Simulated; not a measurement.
# InPH4O (SMILES O[PH][InH2]): HF/STO-3G

Aim: the energy change on altering one bond length of InPH4O at HF/STO-3G, from 2 runs. 

The calculation is run with an electronic-structure code.

53 further runs of the same task are left out: 53 set aside as unsound or not needed. Runs told in other sessions of the task aren't counted.

## (1) The structure to begin with

InPH4O has 7 atoms, charge 0, and is taken as a singlet. As SMILES, `O[PH][InH2]`. The shape is that of a PBE0-D4/def2-TZVP optimisation. This is one conformer, not always the lowest.

Bond lengths: O1–P2 1.670 Å, P2–In3 2.503 Å, O1–H4 0.960 Å, P2–H5 1.430 Å, In3–H6 1.723 Å, In3–H7 1.728 Å. Angles: O1–P2–In3 100.9°, O1–P2–H5 100.1°, In3–P2–H5 92.3°, P2–O1–H4 109.0°, P2–In3–H6 120.5°, P2–In3–H7 117.4°, H6–In3–H7 122.0°.

## (2) The energy at HF/STO-3G

job.yaml reads:

```yaml
crystal:
  periodic: [false, false, false]
  atoms:
    - {symbol: O, position_ang: [-1.844500, 0.146900, 0.079200]}
    - {symbol: P, position_ang: [-0.622800, -0.370000, -0.935500]}
    - {symbol: In, position_ang: [1.396900, 0.365900, 0.345900]}
    - {symbol: H, position_ang: [-2.634300, 0.311800, -0.441900]}
    - {symbol: H, position_ang: [-0.483700, -1.722100, -0.492200]}
    - {symbol: H, position_ang: [1.278200, 1.623200, 1.518000]}
    - {symbol: H, position_ang: [2.910100, -0.355700, -0.073500]}
basis:
  gaussian: {orbitals: STO-3G}
magnetization: {spin_polarized: false, initial_magnetization: 0}
hamiltonian: {xc: hf}
accuracy: high
output: {orbitals: {seedname: orbitals}}
```

The run is started by

```bash
$ dft run job.yaml --threads 1 --pin off --max-ram 3480MiB --events-out events.jsonl --progress --plain --runs-dir runs
```

Output:

```text
Warning: RAYON_NUM_THREADS=1 ignored (pool sized by the plan → 1); use --threads N
Functional definition: HF
  name "HF"
  exchange = exact_x
  correlation = 0
862 factors; integrals over basis functions are off by at most 2.6e-8 eV
mean field evaluation 1: about -165877.4605 eV, gradient 1.8e1 eV
mean field evaluation 2: about -165877.5292 eV, gradient 1.8e1 eV
mean field evaluation 4: about -165878.9726 eV, gradient 1.1e0 eV
mean field evaluation 8: about -165878.9803 eV, gradient 2.4e-6 eV
mean field -165878.98034402 eV, -6095.9400908317 hartree, gradient 7.8e-9 eV, S^2 0.000000; 0 other end points of the search recorded, 0 dependent functions left out
reference -165878.98034402 eV, -6095.9400908317 hartree; 38, 38 occupied and 7, 7 virtual orbitals, 862 factors
Total energy: -165878.98034402 eV, -6095.9400908317 hartree
```

Wall time 1 s (1 thread of Arm Neoverse V1, shared host); peak memory 0.11 GiB.

## (3) The distorted shape at the same level

run.yaml reads:

```yaml
crystal:
  periodic: [false, false, false]
  atoms:
    - {symbol: O, position_ang: [-1.725990, 0.122157, 0.157391]}
    - {symbol: P, position_ang: [-0.504290, -0.394743, -0.857309]}
    - {symbol: In, position_ang: [1.515410, 0.341157, 0.424091]}
    - {symbol: H, position_ang: [-2.634300, 0.311800, -0.441900]}
    - {symbol: H, position_ang: [-0.365190, -1.746843, -0.414009]}
    - {symbol: H, position_ang: [1.396710, 1.598457, 1.596191]}
    - {symbol: H, position_ang: [3.028610, -0.380443, 0.004691]}
basis:
  gaussian:
    orbitals: STO-3G
magnetization:
  spin_polarized: false
hamiltonian:
  xc: hf
accuracy: high
output:
  orbitals: {seedname: orbitals}
```

The run is started by

```bash
$ dft run run.yaml --threads 1 --pin off --max-ram 3480MiB --events-out events.jsonl --progress --plain --runs-dir runs
```

Output:

```text
Warning: RAYON_NUM_THREADS=1 ignored (pool sized by the plan → 1); use --threads N
Functional definition: HF
  name "HF"
  exchange = exact_x
  correlation = 0
862 factors; integrals over basis functions are off by at most 3.1e-8 eV
mean field evaluation 1: about -165876.9484 eV, gradient 1.9e1 eV
mean field evaluation 2: about -165877.0163 eV, gradient 1.9e1 eV
mean field evaluation 4: about -165878.6458 eV, gradient 1.3e0 eV
mean field evaluation 8: about -165878.6548 eV, gradient 8.2e-6 eV
mean field -165878.65482382 eV, -6095.9281281847 hartree, gradient 1.9e-8 eV, S^2 0.000000; 0 other end points of the search recorded, 0 dependent functions left out
reference -165878.65482382 eV, -6095.9281281847 hartree; 38, 38 occupied and 7, 7 virtual orbitals, 862 factors
Total energy: -165878.65482382 eV, -6095.9281281847 hartree
```

Wall time 0.97 s (1 thread of Arm Neoverse V1, shared host); peak memory 0.11 GiB.

## (4) Outcome

Level: HF/STO-3G.

```
                                                         quantity           value
                                        first shape: total energy  -6095.94009 Eh
                                         first shape: HOMO energy        -5.79 eV
                                         first shape: LUMO energy         5.66 eV
                                       first shape: HOMO–LUMO gap        11.44 eV
                                    distorted shape: total energy  -6095.92813 Eh
                                     distorted shape: HOMO energy        -5.77 eV
                                     distorted shape: LUMO energy         5.63 eV
                                   distorted shape: HOMO–LUMO gap        11.40 eV
energy change with the O1–H4 bond stretched from 0.960 to 1.105 Å        0.326 eV
```

What this shows: With the O1–H4 bond stretched from 0.960 to 1.105 Å the energy rises by 0.33 eV (31.4 kJ/mol). The first shape isn't relaxed at this level, so the change isn't measured from a minimum. The minimal basis adds a large error of its own. Relativity is left out (first shape) although the molecule holds a heavy atom. Relativity is left out (distorted shape) although the molecule holds a heavy atom.
